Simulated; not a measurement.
# PtS3: a trial structure relaxed

Aim: relax PtS3 from this start, AlF3 type (R-3c, No. 167), and see where it ends.

Method: DFT PBE, scalar-relativistic, plane waves, PAW.

2 further runs of the same task are left out: 2 set aside as unsound or not needed.

**1. The system as given**

Symmetry: R-3c, No. 167, trigonal system. Conventional cell: a = 6.172 Å, b = 6.172 Å, c = 15.579 Å, α = 90.00°, β = 90.00°, γ = 120.00°. Pt (site symmetry -3) has 6 S at 2.25 Å as nearest neighbours. S (site symmetry 2) is surrounded by 2 Pt at 2.25 Å.

Coordinates:

```xyz
8
Lattice="3.0858 1.7816 5.1930 -3.0858 1.7816 5.1930 0.0000 -3.5631 5.1930" Properties=species:S:1:pos:R:3 pbc="T T T"
Pt    0.0000    0.0000    7.7895
Pt    0.0000    0.0000    0.0000
S    -0.4474   -1.7816    6.4913
S     1.7666    0.5033    6.4913
S    -1.3192    1.2783    6.4913
S     0.4474    1.7816    9.0878
S    -1.7666   -0.5033    9.0878
S     1.3192   -1.2783    9.0878
```

This is candidate A: AlF3 type (R-3c, No. 167).

**2. A first look at the start (candidate A)**

input.yaml

```yaml
crystal:
  lattice:
    - [3.0857779914, 1.7815747539, 5.1930058868]
    - [-3.0857779914, 1.7815747539, 5.1930058868]
    - [0.0, -3.5631495079, 5.1930058868]
  atoms:
    - { symbol: Pt, position: [0.5, 0.5, 0.5] }
    - { symbol: Pt, position: [0.0, 0.0, 0.0] }
    - { symbol: S, position: [0.1775, 0.3225, 0.75] }
    - { symbol: S, position: [0.75, 0.1775, 0.3225] }
    - { symbol: S, position: [0.3225, 0.75, 0.1775] }
    - { symbol: S, position: [0.8225, 0.6775, 0.25] }
    - { symbol: S, position: [0.25, 0.8225, 0.6775] }
    - { symbol: S, position: [0.6775, 0.25, 0.8225] }
basis:
  ecutwfc: 420
kpoints:
  mp_grid: { grid: [6, 6, 6] }
hamiltonian:
  xc: pbe
scf:
  occupations: { method: gaussian, width: 0.1 }
  lower_state_search: "off"
output:
  forces: true
  stress: true
  eigenvalues: true
```

Run with:

```sh
dft run input.yaml --threads 1 --pin off --max-ram 2560MiB --backend cpu --events-out ev --progress --plain --runs-dir out
```

The log of the run (excerpt; [...] marks lines left out):

```text
Warning: RAYON_NUM_THREADS=1 ignored (pool sized by the plan → 1); use --threads N
[...]
Pseudopotentials: kind: paw
Pseudopotential: Pt, paw, valence charge 18, recommended cutoff 420 eV (normal), Pt.paw
Pseudopotential: S, paw, valence charge 6, recommended cutoff 420 eV (normal), S.paw
Functional definition: PBE
[...]
Crystal: 8 atoms, lattice volume = 171.293 Å³
Basis set: ecut = 420 eV, 3365 PW (Γ), exchange–correlation on 90×90×90 points (8 copies of the dense FFT grid, shifted against one another)
Bands: 44, of which v1, the nominal top of the filled ones, is band 36 counted from 1 (35 counted from 0)
Symmetry: 12 space group operations
Space group: R-3c (ITA 167), of the structure as read, at distance tolerance 5.6e-5 Å
k-points: 32 of 216
[...]
SCF iter   1: F=—  HF=-30451.662270 eV  |F-HF|=—  |Δ(HF+E_count)|=         —  Δρ=1.03e-2  dr2=1.41e-1  ethr=1.77e-3  ⟨swp⟩=7.6  Hψ=6011  notcnv=0
[...]
SCF iter   7: F=-30451.631489 eV  HF=-30451.631489 eV  |F-HF|=2.53e-9  |Δ(HF+E_count)|=   1.91e-8  Δρ=1.90e-6  dr2=5.69e-9  ethr=1.39e-10  ⟨swp⟩=9.6  Hψ=5378  notcnv=0
[...]
SCF converged after 7 iterations
Free energy (F): -30451.631489 eV
[...]
E sigma→0 (E₀):  -30451.606239 eV
Entropy (-TS):   -0.050501 eV (-6.313 meV/atom)
Fermi energy:    7.160751 eV
[...]
--- Forces (eV/Å), atoms counted from 1 ---
  atom   1  Pt     0.00000000     0.00000000     0.00000000
  atom   2  Pt     0.00000000     0.00000000    -0.00000000
  atom   3  S     -1.86498400     0.00000000    -0.00000000
  atom   4  S      0.93249200    -1.61512352    -0.00000000
  atom   5  S      0.93249200     1.61512352     0.00000000
  atom   6  S      1.86498400    -0.00000000     0.00000000
  atom   7  S     -0.93249200     1.61512352     0.00000000
  atom   8  S     -0.93249200    -1.61512352    -0.00000000
[...]
--- Stress (GPa, compression-positive) ---
       17.585724       0.000000      -0.000000
        0.000000      17.585724       0.000000
       -0.000000       0.000000      15.922237
  P = ⅓ Tr σ = 17.0312 GPa (170.312 kbar)
--- Band table (eV; the first three rows and the last of 32) ---
[...]
```

It took 14 s on 1 thread of Arm Neoverse V2, shared host; peak memory 0.5 GiB.

From the probe: pressure 17.0 GPa, largest force 1.86 eV/Å, gap on this mesh none (metal). With stress or forces this large, a rough relaxation on a coarse mesh goes ahead of the careful one.

**3. A loose first relaxation (candidate A)**

input.yaml, as its differences from that of step 2:

```diff
@@ -17,3 +17,3 @@
 kpoints:
-  mp_grid: { grid: [6, 6, 6] }
+  mp_grid: { grid: [3, 3, 3] }
 hamiltonian:
@@ -27 +27,6 @@
   eigenvalues: true
+relax:
+  adjacent_minimum: "off"
+  f_tol: 0.04
+  max_steps: 70
+  cell: { stress_tol: 0.4 }
```

Run with:

```sh
dft run input.yaml --threads 1 --pin off --max-ram 2560MiB --backend cpu --events-out ev --progress --plain --runs-dir out
```

The log of the run:

```text
Warning: RAYON_NUM_THREADS=1 ignored (pool sized by the plan → 1); use --threads N
Engine: dft, aarch64-unknown-linux-gnu
Pseudopotentials: kind: paw
Pseudopotential: Pt, paw, valence charge 18, recommended cutoff 420 eV (normal), Pt.paw
Pseudopotential: S, paw, valence charge 6, recommended cutoff 420 eV (normal), S.paw
Functional definition: PBE
  parameter kappa = 0.804
  parameter beta = 0.06672455060314922
  exchange = pbe_x(kappa = kappa, mu = beta*pi^2/3)
  correlation = pbe_c(beta = beta)
Crystal: 8 atoms, lattice volume = 171.293 Å³
Basis set: ecut = 420 eV, 3365 PW (Γ), exchange–correlation on 90×90×90 points (8 copies of the dense FFT grid, shifted against one another)
Bands: 44, of which v1, the nominal top of the filled ones, is band 36 counted from 1 (35 counted from 0)
Symmetry: 12 space group operations
Space group: R-3c (ITA 167), of the structure as read, at distance tolerance 5.6e-5 Å
k-points: 6 of 27
Non-local potential: Pt, projectors of the file, l = 0: 3, l = 1: 2, l = 2: 2, l = 3: 1
Non-local potential: S, projectors of the file, l = 0: 2, l = 1: 2, l = 2: 2
PAW form: soft (Blöchl's): semilocal exchange-correlation on the pseudo side does not see the compensation charge
PAW one-centre angular grid: Pt, 590 points (default); XC on 64 Gauss nodes
PAW one-centre angular grid: S, 110 points (default); XC on 64 Gauss nodes
Initial density: superposition of atomic densities (neutral atoms: chi_scale 0, normalization atom), corrected by the library's trained network
Initial wavefunctions: pseudopotential atomic-orbital guess
Functional: x = pbe(κ = 0.804, μ = 0.2195149727645171), c = pbe(β = 0.06672455060314922)
SCF iter   1: F=—  HF=-30451.718383 eV  |F-HF|=—  |Δ(HF+E_count)|=         —  Δρ=1.15e-2  dr2=1.81e-1  ethr=1.77e-3  ⟨swp⟩=7.0  Hψ=1117  notcnv=0
preconditioner: auto → LDOS  [metal: Δε(μ)=0.023 eV  Ē_g=8.417 eV  σ=0.100 eV  W_gap=0.13  n_scr=32 (ndim 8)  ℏωp=21.2 eV  f_vac=0.089  D(μ)=9.20/eV (n_scr^D=76)  β→1.0]
SCF iter   2: F=—  HF=-30451.685649 eV  |F-HF|=—  |Δ(HF+E_count)|=   3.27e-2  Δρ=5.46e-3  dr2=3.77e-2  ethr=2.52e-4  ⟨swp⟩=2.2  Hψ=487  notcnv=0  defer=9
SCF iter   3: F=—  HF=-30451.678096 eV  |F-HF|=—  |Δ(HF+E_count)|=   7.55e-3  Δρ=6.08e-4  dr2=6.53e-4  ethr=5.23e-5  ⟨swp⟩=2.0  Hψ=400  notcnv=0  defer=9
SCF iter   4: F=—  HF=-30451.678048 eV  |F-HF|=—  |Δ(HF+E_count)|=   4.79e-5  Δρ=1.49e-4  dr2=3.27e-5  ethr=9.07e-7  ⟨swp⟩=2.0  Hψ=442  notcnv=0  defer=9
SCF iter   5: F=—  HF=-30451.678203 eV  |F-HF|=—  |Δ(HF+E_count)|=   1.55e-4  Δρ=3.74e-5  dr2=2.88e-6  ethr=4.54e-8  ⟨swp⟩=2.8  Hψ=475  notcnv=0  defer=9
SCF iter   6: F=-30451.678204 eV  HF=-30451.678204 eV  |F-HF|=2.52e-8  |Δ(HF+E_count)|=   1.76e-6  Δρ=8.60e-6  dr2=9.88e-8  ethr=1.39e-10  ⟨swp⟩=8.3  Hψ=1311  notcnv=0
SCF 1 converged in 6 iterations: F = -30451.678204 eV  dr2 = 9.88e-8
relax step   1: F+E_penalty+E_count = -30451.67820437 eV  Δ(F+E_penalty+E_count) = +0.000e0 eV  max|allowed force component| = 1.908e0 eV/Å  Δτ_max = 0.0000 Å  P = +16.810 GPa  Ω = 171.293 Å³  (6 SCF iters, dr2 threshold 1.00e-7 eV, accepted)
Crystal: 8 atoms, lattice volume = 185.210 Å³
Basis set: ecut = 420 eV, 3623 PW (Γ), exchange–correlation on 90×90×90 points (8 copies of the dense FFT grid, shifted against one another)
Initial density: handed on by an earlier stage of this run
Initial wavefunctions: those handed on with the density
iter 1 solved again at ethr=9.81e-4 eV; its pass at ethr=3.10e-3 eV (dr2=7.06e-1 eV) is discarded
SCF iter   1: F=—  HF=-30454.378399 eV  |F-HF|=—  |Δ(HF+E_count)|=         —  Δρ=1.68e-2  dr2=7.21e-1  ethr=9.81e-4  ⟨swp⟩=1.0  Hψ=1385  notcnv=0
preconditioner: auto → LDOS  [metal: Δε(μ)=0.082 eV  Ē_g=7.727 eV  σ=0.100 eV  W_gap=0.38  n_scr=50 (ndim 8)  ℏωp=20.4 eV  f_vac=0.076  D(μ)=8.55/eV (n_scr^D=64)  β→1.0]
SCF iter   2: F=—  HF=-30454.252687 eV  |F-HF|=—  |Δ(HF+E_count)|=   1.26e-1  Δρ=6.90e-3  dr2=6.93e-2  ethr=9.81e-4  ⟨swp⟩=2.0  Hψ=442  notcnv=0
SCF iter   3: F=—  HF=-30454.248108 eV  |F-HF|=—  |Δ(HF+E_count)|=   4.58e-3  Δρ=2.09e-3  dr2=9.11e-3  ethr=9.62e-5  ⟨swp⟩=2.3  Hψ=502  notcnv=0  defer=3
SCF iter   4: F=—  HF=-30454.246678 eV  |F-HF|=—  |Δ(HF+E_count)|=   1.43e-3  Δρ=3.44e-4  dr2=3.06e-4  ethr=1.27e-5  ⟨swp⟩=2.3  Hψ=417  notcnv=0  defer=3
SCF iter   5: F=—  HF=-30454.246831 eV  |F-HF|=—  |Δ(HF+E_count)|=   1.53e-4  Δρ=8.90e-5  dr2=1.66e-5  ethr=4.24e-7  ⟨swp⟩=2.0  Hψ=371  notcnv=0  defer=3
SCF iter   6: F=—  HF=-30454.246834 eV  |F-HF|=—  |Δ(HF+E_count)|=   2.61e-6  Δρ=2.46e-5  dr2=1.07e-6  ethr=2.31e-8  ⟨swp⟩=2.0  Hψ=421  notcnv=0  defer=3
SCF iter   7: F=-30454.246834 eV  HF=-30454.246834 eV  |F-HF|=8.39e-9  |Δ(HF+E_count)|=   5.27e-8  Δρ=3.43e-6  dr2=1.53e-8  ethr=1.11e-9  ⟨swp⟩=8.7  Hψ=1057  notcnv=0
SCF 2 converged in 7 iterations: F = -30454.246834 eV  dr2 = 1.53e-8
relax step   2: F+E_penalty+E_count = -30454.24683412 eV  Δ(F+E_penalty+E_count) = -2.569e0 eV  max|allowed force component| = 1.153e0 eV/Å  Δτ_max = 0.1948 Å  P = +0.514 GPa  Ω = 185.210 Å³  energy of the carried Pulay correction = -2.027e-3 eV  (7 SCF iters, dr2 threshold 8.00e-7 eV, accepted)
Crystal: 8 atoms, lattice volume = 179.784 Å³
Basis set: ecut = 420 eV, 3503 PW (Γ), exchange–correlation on 90×90×90 points (8 copies of the dense FFT grid, shifted against one another)
iter 1 solved again at ethr=1.96e-4 eV; its pass at ethr=3.10e-3 eV (dr2=1.41e-1 eV) is discarded
SCF iter   1: F=—  HF=-30455.626030 eV  |F-HF|=—  |Δ(HF+E_count)|=         —  Δρ=1.24e-2  dr2=1.41e-1  ethr=1.96e-4  ⟨swp⟩=1.0  Hψ=1216  notcnv=0
preconditioner: auto → LDOS  [metal: Δε(μ)=0.036 eV  Ē_g=7.609 eV  σ=0.100 eV  W_gap=0.20  n_scr=50 (ndim 8)  ℏωp=20.7 eV  f_vac=0.030  D(μ)=11.96/eV (n_scr^D=136)  β→1.0]
SCF iter   2: F=—  HF=-30455.603820 eV  |F-HF|=—  |Δ(HF+E_count)|=   2.22e-2  Δρ=2.63e-3  dr2=1.19e-2  ethr=1.96e-4  ⟨swp⟩=2.2  Hψ=406  notcnv=0
SCF iter   3: F=—  HF=-30455.603284 eV  |F-HF|=—  |Δ(HF+E_count)|=   5.36e-4  Δρ=1.13e-3  dr2=3.22e-3  ethr=1.65e-5  ⟨swp⟩=2.0  Hψ=435  notcnv=0
SCF iter   4: F=—  HF=-30455.602514 eV  |F-HF|=—  |Δ(HF+E_count)|=   7.70e-4  Δρ=4.05e-4  dr2=4.03e-4  ethr=4.48e-6  ⟨swp⟩=2.2  Hψ=397  notcnv=0
SCF iter   5: F=—  HF=-30455.602622 eV  |F-HF|=—  |Δ(HF+E_count)|=   1.08e-4  Δρ=8.28e-5  dr2=1.61e-5  ethr=5.60e-7  ⟨swp⟩=2.3  Hψ=439  notcnv=0
SCF iter   6: F=-30455.602620 eV  HF=-30455.602620 eV  |F-HF|=1.90e-7  |Δ(HF+E_count)|=   1.75e-6  Δρ=1.42e-5  dr2=2.48e-7  ethr=1.11e-9  ⟨swp⟩=4.3  Hψ=1252  notcnv=0
SCF 3 converged in 6 iterations: F = -30455.602620 eV  dr2 = 2.48e-7
relax step   3: F+E_penalty+E_count = -30455.60262000 eV  Δ(F+E_penalty+E_count) = -1.356e0 eV  max|allowed force component| = 8.989e-1 eV/Å  Δτ_max = 0.1951 Å  P = -4.204 GPa  Ω = 179.784 Å³  energy of the carried Pulay correction = -1.256e-3 eV  (6 SCF iters, dr2 threshold 8.00e-7 eV, accepted)
[... 11 lines left out ...]
relax step   4: F+E_penalty+E_count = -30456.90615910 eV  Δ(F+E_penalty+E_count) = -1.304e0 eV  max|allowed force component| = 4.318e-1 eV/Å  Δτ_max = 0.1952 Å  P = -6.701 GPa  Ω = 167.329 Å³  energy of the carried Pulay correction = +6.078e-4 eV  (6 SCF iters, dr2 threshold 8.00e-7 eV, accepted)
[... 11 lines left out ...]
relax step   5: F+E_penalty+E_count = -30457.81451539 eV  Δ(F+E_penalty+E_count) = -9.084e-1 eV  max|allowed force component| = 1.193e-1 eV/Å  Δτ_max = 0.1952 Å  P = -4.540 GPa  Ω = 148.580 Å³  energy of the carried Pulay correction = +3.687e-3 eV  (6 SCF iters, dr2 threshold 8.00e-7 eV, accepted)
[... 12 lines left out ...]
relax step   6: F+E_penalty+E_count = -30457.91350281 eV  Δ(F+E_penalty+E_count) = -9.899e-2 eV  max|allowed force component| = 2.889e-2 eV/Å  Δτ_max = 0.0631 Å  P = +1.854 GPa  Ω = 137.524 Å³  energy of the carried Pulay correction = +5.679e-3 eV  (6 SCF iters, dr2 threshold 8.00e-7 eV, accepted)
[... 12 lines left out ...]
relax step   7: F+E_penalty+E_count = -30457.93293885 eV  Δ(F+E_penalty+E_count) = -1.944e-2 eV  max|allowed force component| = 5.624e-2 eV/Å  Δτ_max = 0.0324 Å  P = -0.028 GPa  Ω = 141.388 Å³  energy of the carried Pulay correction = +4.967e-3 eV  (6 SCF iters, dr2 threshold 8.00e-7 eV, accepted)
[... 11 lines left out ...]
relax step   8: F+E_penalty+E_count = -30457.93499687 eV  Δ(F+E_penalty+E_count) = -2.058e-3 eV  max|allowed force component| = 8.642e-3 eV/Å  Δτ_max = 0.0128 Å  P = -0.064 GPa  Ω = 140.813 Å³  energy of the carried Pulay correction = +5.071e-3 eV  (6 SCF iters, dr2 threshold 1.98e-7 eV, accepted)
Basis set: ecut = 420 eV, 2735 PW (Γ), exchange–correlation on 80×80×80 points (8 copies of the dense FFT grid, shifted against one another)
Initial wavefunctions: pseudopotential atomic-orbital guess (no wavefunctions were taken with the density)
iter 1 solved again at ethr=1.43e-7 eV; its pass at ethr=3.10e-3 eV (dr2=1.03e-4 eV) is discarded
SCF iter   1: F=—  HF=-30457.930884 eV  |F-HF|=—  |Δ(HF+E_count)|=         —  Δρ=3.06e-4  dr2=1.95e-5  ethr=1.43e-7  ⟨swp⟩=3.2  Hψ=1729  notcnv=0
preconditioner: auto → Kerker (q_TF=auto, 2.440 Å⁻¹)  [metal: Δε(μ)=0.056 eV  Ē_g=8.243 eV  σ=0.100 eV  W_gap=0.31  n_scr=26 (ndim 8)  ℏωp=23.4 eV  f_vac=0.000  D(μ)=7.52/eV (n_scr^D=64)]
SCF iter   2: F=—  HF=-30457.930831 eV  |F-HF|=—  |Δ(HF+E_count)|=   5.33e-5  Δρ=1.57e-4  dr2=4.83e-6  ethr=2.71e-8  ⟨swp⟩=1.0  Hψ=264  notcnv=0
SCF iter   3: F=—  HF=-30457.930830 eV  |F-HF|=—  |Δ(HF+E_count)|=   1.04e-6  Δρ=8.80e-6  dr2=1.40e-8  ethr=6.70e-9  ⟨swp⟩=2.0  Hψ=418  notcnv=0
iter 4 did not close the SCF: its close was put off for the readings that it lacked (scf_convergence_deferred on its scf_iter line)
SCF iter   4: F=-30457.930830 eV  HF=-30457.930830 eV  |F-HF|=3.35e-10  |Δ(HF+E_count)|=   3.63e-8  Δρ=1.38e-6  dr2=1.13e-9  ethr=1.94e-11  ⟨swp⟩=2.0  Hψ=475  notcnv=0
iter 5 did not close the SCF: its close was put off for the readings that it lacked (scf_convergence_deferred on its scf_iter line)
SCF iter   5: F=-30457.930830 eV  HF=-30457.930830 eV  |F-HF|=2.18e-11  |Δ(HF+E_count)|=  7.39e-10  Δρ=1.54e-7  dr2=3.85e-11  ethr=1.58e-12  ⟨swp⟩=2.0  Hψ=480  notcnv=0
SCF iter   6: F=-30457.930830 eV  HF=-30457.930830 eV  |F-HF|=1.46e-11  |Δ(HF+E_count)|=    0.00e0  Δρ=2.62e-8  dr2=8.72e-13  ethr=1.00e-12  ⟨swp⟩=1.5  Hψ=575  notcnv=0
SCF 9 converged in 6 iterations: F = -30457.930830 eV  dr2 = 8.72e-13
relax step   9: F+E_penalty+E_count = -30457.93082978 eV  Δ(F+E_penalty+E_count) = +4.167e-3 eV  max|allowed force component| = 8.395e-3 eV/Å  Δτ_max = 0.0000 Å  P = -0.068 GPa  Ω = 140.813 Å³  stress off target by 8.12e-2 GPa  SCF on the basis re-selected at this cell (its energy is not comparable with the rows above)  (6 SCF iters)
basis re-selected at this cell: Δ(F+E_penalty+E_count) = +4.167e-3 eV, ΔP = -0.004 GPa vs the last step (what re-selecting the basis moved, of the pressure what is left beyond the Pulay correction that the steps carried, after the strain that the cell walked since its last selection, with what the two solves' SCF thresholds leave and, on support functions, any second-order correction that the steps lacked; it is no measure of the basis error at this ecutwfc). The dense FFT grid was sized anew with the basis: this SCF ran on 40×40×40 points, the steps before it on 45×45×45, so part of this shift can come from that change (see relax.cell in the input reference). This SCF's stress stands 8.12e-2 GPa from its target on what of the cell is left free (relax.cell.stress_tol is 4.00e-1 GPa) and its largest allowed force component is 8.40e-3 eV/Å (relax.f_tol is 4.00e-2 eV/Å): within both
SCF converged after 6 iterations
Free energy (F): -30457.930830 eV
Harris-Foulkes:  -30457.930830 eV  (|F-HF|=1.46e-11)
Internal energy: -30457.893220 eV  (E = F + TS)
E sigma→0 (E₀):  -30457.912025 eV
Entropy (-TS):   -0.037610 eV (-4.701 meV/atom)
Fermi energy:    10.656421 eV
--- Per-component energies (eV) ---
  E_band       = -612.096624
  E_kinetic    = 1902.100224
  E_local      = -5823.273655  (includes V_loc(G=0)·N_el)
  E_nonlocal   = 568.960518
  E_hartree    = 2234.429746
  E_xc         = -1101.691611
  E_vxc        = -1124.677808  (∫ρ·V_xc dr)
  E_paw        = -22507.188271  (= ΣΔE_a)
  E_vpaw       = -604.065806  (= ΣTr[D̂ρ^β])
  E_aug_tail   = 0.000393  (compensation charges beyond the density's cutoff)
  E_ewald      = -5731.230564
  E_smearing   = -0.037610  (= −TS)
  E_closure    = -0.000000  (closes the sum)
  Σ components = -30457.930830   (vs F -30457.930830, Δ=0.00e0)
--- Forces (eV/Å), atoms counted from 1 ---
  atom   1  Pt     0.00000000     0.00000000    -0.00000000
  atom   2  Pt     0.00000000     0.00000000    -0.00000000
  atom   3  S      0.00839518     0.00000000     0.00000000
  atom   4  S     -0.00419759     0.00727044     0.00000000
  atom   5  S     -0.00419759    -0.00727044    -0.00000000
  atom   6  S     -0.00839518     0.00000000     0.00000000
  atom   7  S      0.00419759    -0.00727044    -0.00000000
  atom   8  S      0.00419759     0.00727044     0.00000000
  max |Σ_I F_I| component: 1.56e-17 eV/Å
--- Stress (GPa, compression-positive) ---
       -0.081207       0.000000      -0.000000
        0.000000      -0.081207      -0.000000
        0.000000      -0.000000      -0.040922
  P = ⅓ Tr σ = -0.0678 GPa (-0.678 kbar)
--- Band table (eV; the first three rows and the last of 6) ---
  k-point 0: bands = ["-89.1717", "-89.1716", "-43.4205", "-43.4205", "-43.4189", "-43.4189", "-43.2370", "-43.2353", "-4.7856", "-2.4899", "-2.4899", "-1.6181", "-1.5942", "-1.5942", "3.1843", "3.9663", "3.9663", "4.2819", "4.2819", "4.9381", "5.2698", "5.2698", "5.5481", "6.0663", "6.7419", "6.7419", "6.8215", "7.1122", "7.1122", "7.5678", "8.5547", "8.5547", "8.7929", "10.3864", "10.3864", "10.9045", "10.9045", "11.7170", "12.3085", "12.3085", "13.2416", "13.2416", "15.3832", "15.8202"]
  k-point 1: bands = ["-89.1716", "-89.1716", "-43.4201", "-43.4201", "-43.4193", "-43.4193", "-43.2366", "-43.2357", "-4.2311", "-3.0033", "-2.3074", "-2.1124", "-1.8528", "-1.6941", "3.7098", "4.0422", "4.0473", "4.3510", "4.4160", "4.6445", "4.8247", "5.7681", "5.8824", "6.0415", "6.2828", "6.5753", "7.2338", "7.8517", "8.0081", "8.1966", "8.5933", "8.5988", "8.9740", "9.1479", "9.9857", "10.2175", "11.3150", "11.6071", "11.6324", "12.1256", "12.7469", "12.9112", "16.0070", "16.1282"]
  k-point 2: bands = ["-89.1716", "-89.1716", "-43.4207", "-43.4198", "-43.4196", "-43.4188", "-43.2366", "-43.2357", "-4.0623", "-2.6888", "-2.5705", "-2.3235", "-2.0326", "-1.7421", "3.3443", "3.7254", "3.9371", "4.0100", "4.9443", "5.3280", "5.4630", "6.2093", "6.3770", "6.3854", "6.6749", "6.7786", "6.8454", "7.1727", "7.5729", "8.0006", "8.2155", "8.6264", "8.6415", "9.0187", "10.0533", "10.2985", "10.7093", "11.3348", "11.7348", "12.1190", "12.6366", "13.1893", "16.3836", "16.4352"]
  k-point 5: bands = ["-89.1716", "-89.1716", "-43.4202", "-43.4202", "-43.4192", "-43.4192", "-43.2362", "-43.2362", "-3.4643", "-3.0205", "-3.0051", "-2.2899", "-2.1441", "-1.7673", "3.6398", "3.6810", "4.0435", "4.6351", "5.2707", "5.3120", "5.3667", "5.5730", "6.1238", "6.2624", "6.2910", "6.8818", "7.1549", "7.2409", "7.3453", "8.1139", "8.1559", "8.6065", "9.2607", "9.5237", "9.7030", "10.3817", "10.7319", "11.1069", "11.5794", "12.2152", "12.4651", "12.5519", "16.0156", "16.2242"]
--- Relaxed structure (8 steps of the walk, 8 accepted, 1 SCFs on fresh bases) ---
  F+E_penalty+E_count = -30457.93082978 eV   max|allowed force component| = 8.395e-3 eV/Å   (the final SCF, on the basis selected at the relaxed cell)
  cell:  # Å, volume = 140.8128 Å³
    - [2.908337030409512, 1.679129167385665, 4.805758490186118]
    - [-2.908337030409512, 1.679129167385665, 4.805758490186118]
    - [-3.8482073655596576e-33, -3.3582583348176014, 4.805758490169951]
  atoms:
    - { symbol: Pt, position: [0.49999999999999983, 0.49999999999999983, 0.49999999999999994] }
    - { symbol: Pt, position: [-4.383221449974326e-19, -8.599476185832874e-19, 1.2982697635856161e-18] }
    - { symbol: S, position: [0.0440015146229808, 0.4559984853770189, 0.7499999999999998] }
    - { symbol: S, position: [0.7499999999999998, 0.04400151462298091, 0.455998485377019] }
    - { symbol: S, position: [0.4559984853770189, 0.7499999999999998, 0.04400151462298102] }
    - { symbol: S, position: [0.9559984853770187, 0.5440015146229806, 0.24999999999999994] }
    - { symbol: S, position: [0.24999999999999972, 0.9559984853770185, 0.5440015146229807] }
    - { symbol: S, position: [0.5440015146229809, 0.2499999999999999, 0.9559984853770189] }
```

It took 31 s on 1 thread of Arm Neoverse V2, shared host; peak memory 0.42 GiB.

Relaxation path:

| step | E - E(step 1) (eV/cell) | largest force component (eV/Å) | pressure (GPa) | volume (Å³) |
| --- | --- | --- | --- | --- |
| 1 | 0.0000 | 1.9083 | 16.81 | 171.29 |
| 2 | -2.5686 | 1.1529 | 0.51 | 185.21 |
| 3 | -3.9244 | 0.8989 | -4.20 | 179.78 |
| 4 | -5.2280 | 0.4318 | -6.70 | 167.33 |
| 5 | -6.1363 | 0.1193 | -4.54 | 148.58 |
| 6 | -6.2353 | 0.0289 | 1.85 | 137.52 |
| 7 | -6.2547 | 0.0562 | -0.03 | 141.39 |
| 8 | -6.2568 | 0.0086 | -0.06 | 140.81 |
| 9 | -6.2526 | 0.0084 | -0.07 | 140.81 |

Step 1 is the start. Step 9 repeats the geometry before it on a plane-wave basis chosen anew for that cell, so its energy need not be comparable with the rows above.

Lengths and angles in the start's conventional setting:

|  | before | after | change |
| --- | --- | --- | --- |
| a (Å) | 6.172 | 5.817 | -5.8 % |
| b (Å) | 6.172 | 5.817 | -5.8 % |
| c (Å) | 15.579 | 14.417 | -7.5 % |
| volume (Å³/atom) | 21.41 | 17.60 | -17.8 % |
| shortest distance (Å) | 2.249 | 2.387 | +6.1 % |
| space group (0.01 Å) | R-3c | R-3c | same |

The run keeps the 12 symmetry operations of the start, so it could not have lowered the symmetry.

(Continued in part 2 of 2.)
